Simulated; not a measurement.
**YMn3 (AuCu3 type): response to moved atoms and strain**

How does YMn3 (AuCu3 type) push back when it is distorted? Each run changes the relaxed cell in one way. The cell was built by placing the elements on the sites of a structure type; the runs don't test whether it is the stable form.

Method: DFT PBE, scalar-relativistic, plane waves, PAW.

2 further runs of the same task are left out: 2 that didn't finish.

### Step 1. Starting point

The structure is cubic, space group Pm-3m (No. 221). Conventional cell: a = 4.107 Å, b = 4.107 Å, c = 4.107 Å, α = 90.00°, β = 90.00°, γ = 90.00°. Around Y (site symmetry m-3m) lie 12 Mn at 2.90 Å. Around Mn (site symmetry 4/mmm) lie 4 Y at 2.90 Å and 8 Mn at 2.90 Å.

Coordinates:

```
Y Mn
1.0
     4.10691    0.00000    0.00000
     0.00000    4.10691    0.00000
     0.00000    0.00000    4.10691
Y Mn
1 3
Direct
  0.00000 0.00000 0.00000
  0.00000 0.50000 0.50000
  0.50000 0.50000 0.00000
  0.50000 0.00000 0.50000
```

This cell comes from an earlier session at PBE: 17.318 Å³/atom at 0.00 GPa, on a 8×8×8 mesh.

The changes: atom 4 (Mn) moved 0.02 Å along y; atom 3 (Mn) moved 0.2 Å along y; strain e3 = -0.01, atoms carried along; strain e2 = +0.02, atoms carried along; all atoms moved at random (σ = 0.06 Å), cell strained at random (1 %); all atoms moved at random (σ = 0.15 Å), cell strained at random (1 %).

### Step 2. Atom 4 (Mn) moved 0.02 Å along y

The input, input.yaml:

```yaml
crystal:
  lattice:
    - [4.1069131494, 0.0, 0.0]
    - [0.0, 4.1069131494, 0.0]
    - [0.0, 0.0, 4.1069131494]
  atoms:
    - { symbol: "Y", position: [0.0, 0.0, 0.0] }
    - { symbol: Mn, position: [0.0, 0.5, 0.5], spin: 3.65 }
    - { symbol: Mn, position: [0.5, 0.5, 0.0], spin: 3.65 }
    - { symbol: Mn, position: [0.5, 0.0048698376, 0.5], spin: 3.65 }
basis:
  ecutwfc: 420
  ecutrho_ratio: 4
kpoints:
  mp_grid: { grid: [8, 8, 8] }
hamiltonian:
  xc: pbe
scf:
  occupations: { method: gaussian, width: 0.05 }
  lower_state_search: "off"
output:
  forces: true
  stress: true
  eigenvalues: true
  populations: true
  write_density: true
  write_potential: true
  elf: true
  volumetric_format: npy
magnetization:
  spin_polarized: true
checkpoint:
  read: start.run
  write: ck
  compress: false
  write_wavefunctions: false
  write_every: 100000
```

start.run holds the converged state of the cell before the atoms were moved.

Started as:

```console
dft run input.yaml --threads 2 --pin off --max-ram 2662MiB --backend cpu --events-out ev --progress --plain --runs-dir out
```

The program printed:

```text
Warning: checkpoint.read: the run can stay near the saved state's solution: 1 site(s) moved relative to the saved geometry (max |Δs| = 4.870e-3 fractional); the SCF starts from the saved state under `checkpoint.density_extrapolation: transplant`, in force with no word given. A run without `checkpoint.read` takes nothing of the state. A lower free energy from it at the same positions (and U, V and field ramp, if any), with starting moments typed, shows a solution that this start missed, and an equal or higher one rules none out (checkpoint.read, Limitations, in the input reference)
Warning: RAYON_NUM_THREADS=2 ignored (pool sized by the plan → 2); use --threads N
Engine: dft, aarch64-unknown-linux-gnu
Pseudopotentials: kind: paw
Pseudopotential: Y, paw, valence charge 11, recommended cutoff 420 eV (normal), Y.paw
Pseudopotential: Mn, paw, valence charge 15, recommended cutoff 420 eV (normal), Mn.paw
Functional definition: PBE
  parameter kappa = 0.804
  parameter beta = 0.06672455060314922
  exchange = pbe_x(kappa = kappa, mu = beta*pi^2/3)
  correlation = pbe_c(beta = beta)
Crystal: 4 atoms, lattice volume = 69.270 Å³
Basis set: ecut = 420 eV, 1357 PW (Γ), exchange–correlation on 60×60×60 points (8 copies of the dense FFT grid, shifted against one another)
Bands: 41, of which v1, the nominal top of the filled ones, is band 28 counted from 1 (27 counted from 0)
Symmetry: 8 space group operations
Space group: P4mm (ITA 99), of the structure as read, at distance tolerance 4.1e-5 Å
Magnetic group: BNS 99.163 (UNI 823), of the structure as read, at distance tolerance 4.1e-5 Å
k-points: 75 of 512 (time reversal used)
Non-local potential: Y, projectors of the file, l = 0: 3, l = 1: 2, l = 2: 2, l = 3: 1
Non-local potential: Mn, projectors of the file, l = 0: 3, l = 1: 2, l = 2: 3, l = 3: 1
PAW form: soft (Blöchl's): semilocal exchange-correlation on the pseudo side does not see the compensation charge
PAW one-centre angular grid: Y, 590 points (default); XC on 64 Gauss nodes
PAW one-centre angular grid: Mn, 590 points (default); XC on 64 Gauss nodes
Initial density: read from a saved state, or passed on in memory by an earlier SCF of this step, an earlier step, the calling program or the single point that the run made first, carried with its atoms to this geometry
Starting moments: Σ|m| = 10.95 μB on 3 of 4 sites; this step starts from the density that it was given
Initial wavefunctions: pseudopotential atomic-orbital guess
Functional: x = pbe(κ = 0.804, μ = 0.2195149727645171), c = pbe(β = 0.06672455060314922)
iter 1 solved again at ethr=3.63e-6 eV; its pass at ethr=3.10e-3 eV (dr2=2.03e-3 eV) is discarded
SCF iter   1: F=—  HF=-15543.647851 eV  |F-HF|=—  |Δ(HF+E_count)|=         —  Δρ=1.24e-3 (↑8.10e-4 ↓1.24e-3)  dr2=2.02e-3  dr2_m=5.23e-4  M=9.861 μB ∫|m|=10.432 μB  β_m=0.30  ethr=3.63e-6  ⟨swp⟩=2.2  Hψ=32312  notcnv=0
preconditioner: auto → Kerker (q_TF=auto, 2.633 Å⁻¹)  [metal: Δε(μ)=0.015 eV  Ē_g=9.214 eV  σ=0.050 eV  W_gap=0.17  n_scr=18 (ndim 8)  ℏωp=24.4 eV  f_vac=0.000  D(μ)=2.49/eV (n_scr^D=18)]
spin=Collinear: Kerker preconditioning applied to the charge; magnetization (m = ρ↑ − ρ↓) channel mixes plain (no charge-response kernel on spin).
SCF iter   2: F=—  HF=-15543.647970 eV  |F-HF|=—  |Δ(HF+E_count)|=   1.19e-4  Δρ=9.05e-4 (↑5.92e-4 ↓9.05e-4)  dr2=1.25e-3  dr2_m=2.70e-4  M=9.861 μB ∫|m|=10.432 μB  β_m=0.65  ethr=3.61e-6  ⟨swp⟩=1.0  Hψ=6150  notcnv=0
SCF iter   3: F=—  HF=-15543.648082 eV  |F-HF|=—  |Δ(HF+E_count)|=   1.12e-4  Δρ=6.81e-4 (↑4.78e-4 ↓6.81e-4)  dr2=1.08e-3  dr2_m=1.09e-5  M=9.861 μB ∫|m|=10.432 μB  β_m=0.44  ethr=2.23e-6  ⟨swp⟩=2.0  Hψ=9675  notcnv=0
SCF iter   4: F=—  HF=-15543.648007 eV  |F-HF|=—  |Δ(HF+E_count)|=   7.50e-5  Δρ=1.19e-4 (↑9.69e-5 ↓1.19e-4)  dr2=2.24e-5  dr2_m=4.41e-6  M=9.861 μB ∫|m|=10.432 μB  β_m=0.65  ethr=1.93e-6  ⟨swp⟩=1.0  Hψ=6153  notcnv=0
SCF iter   5: F=—  HF=-15543.648006 eV  |F-HF|=—  |Δ(HF+E_count)|=   2.43e-7  Δρ=5.86e-5 (↑5.86e-5 ↓4.86e-5)  dr2=5.57e-6  dr2_m=5.33e-7  M=9.861 μB ∫|m|=10.432 μB  β_m=0.64  ethr=4.00e-8  ⟨swp⟩=2.0  Hψ=7802  notcnv=0
SCF iter   6: F=—  HF=-15543.648007 eV  |F-HF|=—  |Δ(HF+E_count)|=   1.48e-7  Δρ=4.22e-5 (↑4.22e-5 ↓3.09e-5)  dr2=3.06e-6  dr2_m=8.06e-8  M=9.861 μB ∫|m|=10.432 μB  β_m=0.51  ethr=9.94e-9  ⟨swp⟩=2.5  Hψ=9044  notcnv=0
SCF iter   7: F=—  HF=-15543.648006 eV  |F-HF|=—  |Δ(HF+E_count)|=   2.87e-7  Δρ=1.81e-5 (↑1.81e-5 ↓1.39e-5)  dr2=5.81e-7  dr2_m=1.70e-8  M=9.861 μB ∫|m|=10.432 μB  β_m=0.76  ethr=5.47e-9  ⟨swp⟩=1.0  Hψ=6150  notcnv=0
SCF iter   8: F=-15543.648006 eV  HF=-15543.648006 eV  |F-HF|=2.11e-8  |Δ(HF+E_count)|=   3.30e-8  Δρ=4.46e-6 (↑4.46e-6 ↓3.11e-6)  dr2=2.80e-8  dr2_m=1.62e-9  M=9.861 μB ∫|m|=10.432 μB  ethr=1.79e-10  ⟨swp⟩=5.8  Hψ=31935  notcnv=0
SCF 1 converged in 8 iterations: F = -15543.648006 eV  dr2 = 2.80e-8
SCF converged after 8 iterations
Magnetization: 9.8614 μB (32.9307 up, 23.0693 down)
Absolute magnetization: 10.4323 μB (∫|ρ↑−ρ↓|, with the PAW one-centre terms)
Spin contamination: 0.3467 ħ² per cell (⟨S²⟩ above its minimum at these occupations)
Per-site moments (μB) at R_I (Å): [(-0.15921392250078015, 1.1979107817950383), (3.3127387621644098, 1.1920914246723815), (3.3127387621644075, 1.1920914246723815), (3.312511457159236, 1.1920914246723815)]
Free energy (F): -15543.648006 eV
Harris-Foulkes:  -15543.648006 eV  (|F-HF|=2.11e-8)
Internal energy: -15543.644891 eV  (E = F + TS)
E sigma→0 (E₀):  -15543.646448 eV
Entropy (-TS):   -0.003115 eV (-0.779 meV/atom)
Fermi energy:    13.666851 eV
--- Per-component energies (eV) ---
  E_band       = -824.924983
  E_kinetic    = 1215.797799
  E_local      = -6673.643502  (includes V_loc(G=0)·N_el)
  E_nonlocal   = 790.567659
  E_hartree    = 2719.416143
  E_xc         = -511.701673
  E_vxc        = -631.958493  (∫ρ·V_xc dr)
  E_paw        = -6735.207935  (= ΣΔE_a)
  E_vpaw       = -964.505381  (= ΣTr[D̂ρ^β])
  E_aug_tail   = -0.000024  (compensation charges beyond the density's cutoff)
  E_ewald      = -6348.873358
  E_smearing   = -0.003115  (= −TS)
  E_closure    = -0.000000  (closes the sum)
  Σ components = -15543.648006   (vs F -15543.648006, Δ=0.00e0)
--- Forces (eV/Å), atoms counted from 1 ---
  atom   1  Y     -0.00000000     0.01920378     0.00000000
  atom   2  Mn     0.00000000     0.01101254     0.00000000
  atom   3  Mn     0.00000000     0.01101254     0.00000000
  atom   4  Mn     0.00000000    -0.04116623     0.00000000
  max |Σ_I F_I| component: 6.26e-5 eV/Å
--- Stress (GPa, compression-positive) ---
        0.009853       0.000000       0.000000
        0.000000       0.012555       0.000000
        0.000000       0.000000       0.009853
  P = ⅓ Tr σ = 0.0108 GPa (0.108 kbar)
--- Band table (eV; the first three rows and the last of 150) ---
  k-point 0 ↑: bands = ["-66.8707", "-66.8515", "-66.8511", "-35.6746", "-35.6743", "-35.6743", "-35.6461", "-35.6457", "-35.6457", "-35.4924", "-35.4924", "-35.4922", "-27.7909", "-7.8810", "-7.8809", "-7.8809", "6.8931", "9.6897", "9.6899", "10.0677", "10.3177", "10.3178", "10.3178", "11.7738", "11.7738", "11.7748", "12.5186", "12.5188", "12.9054", "13.2666", "13.2666", "13.2666", "15.8468", "15.8476", "15.8476", "16.1520", "16.1536", "18.6992", "18.6993", "18.6993", "22.3355"]
  k-point 1 ↑: bands = ["-66.8700", "-66.8521", "-66.8511", "-35.6733", "-35.6728", "-35.6725", "-35.6468", "-35.6463", "-35.6456", "-35.4948", "-35.4933", "-35.4927", "-27.7898", "-7.9005", "-7.8816", "-7.8815", "7.0689", "9.7678", "9.7922", "10.1264", "10.3691", "10.3873", "10.3874", "11.7175", "11.8069", "11.8080", "12.4634", "12.5222", "12.8467", "13.0528", "13.0532", "13.2668", "14.7414", "15.8361", "15.8362", "16.0939", "16.8793", "18.6692", "18.7498", "18.7513", "21.9300"]
  k-point 2 ↑: bands = ["-66.8682", "-66.8539", "-66.8512", "-35.6696", "-35.6688", "-35.6683", "-35.6486", "-35.6480", "-35.6458", "-35.5000", "-35.4955", "-35.4949", "-27.7869", "-7.9474", "-7.8830", "-7.8829", "7.5731", "9.9053", "10.0740", "10.2994", "10.5167", "10.5920", "10.5921", "11.5585", "11.8805", "11.8816", "12.3096", "12.5069", "12.5816", "12.5850", "12.6920", "13.2671", "13.3980", "15.6470", "15.6474", "15.9380", "17.4049", "18.6019", "19.1398", "19.1410", "20.9229"]
  k-point 74 ↓: bands = ["-63.3295", "-63.3295", "-63.3292", "-32.2407", "-32.2406", "-32.2406", "-32.1466", "-32.1430", "-32.1427", "-32.1427", "-32.0051", "-32.0049", "-27.8764", "-8.0991", "-8.0991", "-8.0991", "10.8823", "10.8823", "10.8823", "12.4151", "13.5012", "14.2611", "14.2615", "14.2615", "14.7284", "14.7317", "14.7317", "14.7845", "14.7845", "14.7850", "14.8212", "14.8256", "16.1590", "16.1590", "16.1595", "17.4948", "17.4957", "17.4957", "19.1957", "19.1961", "22.4228"]
--- Löwdin populations: 4 sites ---
  site symbol       q [e]    m [muB]
     0      Y     11.6188    -0.4628
     1     Mn     14.5958     3.4667
     2     Mn     14.5958     3.4667
     3     Mn     14.5959     3.4665
  spilling = 0.010602 (of n_electrons = 56.000000)
```

It took 48 s on 2 threads of Arm Neoverse N1, shared host; peak memory 0.57 GiB.

Read off: volume 17.318 Å³/atom, pressure 0.01 GPa, no gap, moments in the atoms' spheres Y -0.16; Mn 3.31 μB.

Forces on the atoms, as numbers:

| atom | x (eV/Å) | y (eV/Å) | z (eV/Å) |
| --- | --- | --- | --- |
| Y1 | 0.000 | 0.019 | 0.000 |
| Mn2 | 0.000 | 0.011 | 0.000 |
| Mn3 | 0.000 | 0.011 | 0.000 |
| Mn4 | 0.000 | -0.041 | 0.000 |

Density in a lattice plane of the grid's cell (edges 4.11 and 4.11 Å, at 0.000 of the third edge), which holds Y and Mn.

Ten even steps from '0' (0.14 e/Å³) to '9' (25.52 e/Å³):
```
111100000000000000000111
111000000000000000000011
000000000000000000000000
000000000000000000000000
000000000000000000000000
000000000000000000000000
000000000001110000000000
000000000123432100000000
000000000246864200000000
000000000258985200000000
000000000246864200000000
000000000123432100000000
000000000001110000000000
000000000000000000000000
000000000000000000000000
000000000000000000000000
000000000000000000000000
111000000000000000000011
111100000000000000000111
111100000000000000000111
```
Columns run along the first of these edges and rows up along the second, over one cell in 24 and 20 even steps from the bottom left corner. Atoms in the plane (fractional): Y at (0.00, 0.00), Mn at (0.50, 0.50).

ELF in the same plane.

Values, 12 rows by 12 columns:
```
0.71 0.82 0.77 0.30 0.14 0.37 0.48 0.37 0.14 0.30 0.77 0.82
0.82 0.77 0.49 0.15 0.19 0.31 0.34 0.31 0.19 0.15 0.49 0.77
0.40 0.30 0.15 0.14 0.19 0.18 0.18 0.18 0.19 0.14 0.15 0.30
0.12 0.14 0.19 0.19 0.17 0.32 0.41 0.32 0.17 0.19 0.19 0.14
0.36 0.37 0.31 0.18 0.32 0.65 0.78 0.65 0.32 0.18 0.31 0.37
0.50 0.48 0.34 0.18 0.41 0.78 0.89 0.78 0.41 0.18 0.34 0.48
0.36 0.37 0.31 0.18 0.32 0.65 0.78 0.65 0.32 0.18 0.31 0.37
0.12 0.14 0.19 0.19 0.17 0.32 0.41 0.32 0.17 0.19 0.19 0.14
0.40 0.30 0.15 0.14 0.19 0.18 0.18 0.18 0.19 0.14 0.15 0.30
0.82 0.77 0.49 0.15 0.19 0.31 0.34 0.31 0.19 0.15 0.49 0.77
0.71 0.82 0.77 0.30 0.14 0.37 0.48 0.37 0.14 0.30 0.77 0.82
0.35 0.71 0.82 0.40 0.12 0.36 0.50 0.36 0.12 0.40 0.82 0.71
```
Columns run along the first of these edges and rows up along the second, over one cell in 12 and 12 even steps from the bottom left corner. Atoms in the plane (fractional): Y at (0.00, 0.00), Mn at (0.50, 0.50).

Both are smooth fields of the valence electrons: close to the nuclei they are not physical.

Spin density (up less down) in a lattice plane of the grid's cell (edges 4.11 and 4.11 Å, at 0.000 of the third edge), which holds Y and Mn.

Ten even steps from '0' (-0.03 e/Å³) to '9' (5.99 e/Å³):
```
000000000000000000000000
000000000000000000000000
000000000000000000000000
000000000000000000000000
000000000000000000000000
000000000000000000000000
000000000011111000000000
000000000123432100000000
000000000246764200000000
000000000258985200000000
000000000246764200000000
000000000123432100000000
000000000011111000000000
000000000000000000000000
000000000000000000000000
000000000000000000000000
000000000000000000000000
000000000000000000000000
000000000000000000000000
000000000000000000000000
```
Columns run along the first of these edges and rows up along the second, over one cell in 24 and 20 even steps from the bottom left corner. Atoms in the plane (fractional): Y at (0.00, 0.00), Mn at (0.50, 0.50).

Maxima of ELF outside the ion cores: 0.51 between the atoms, 1.7 Å from Mn.

(Continued in part 2 of 4.)
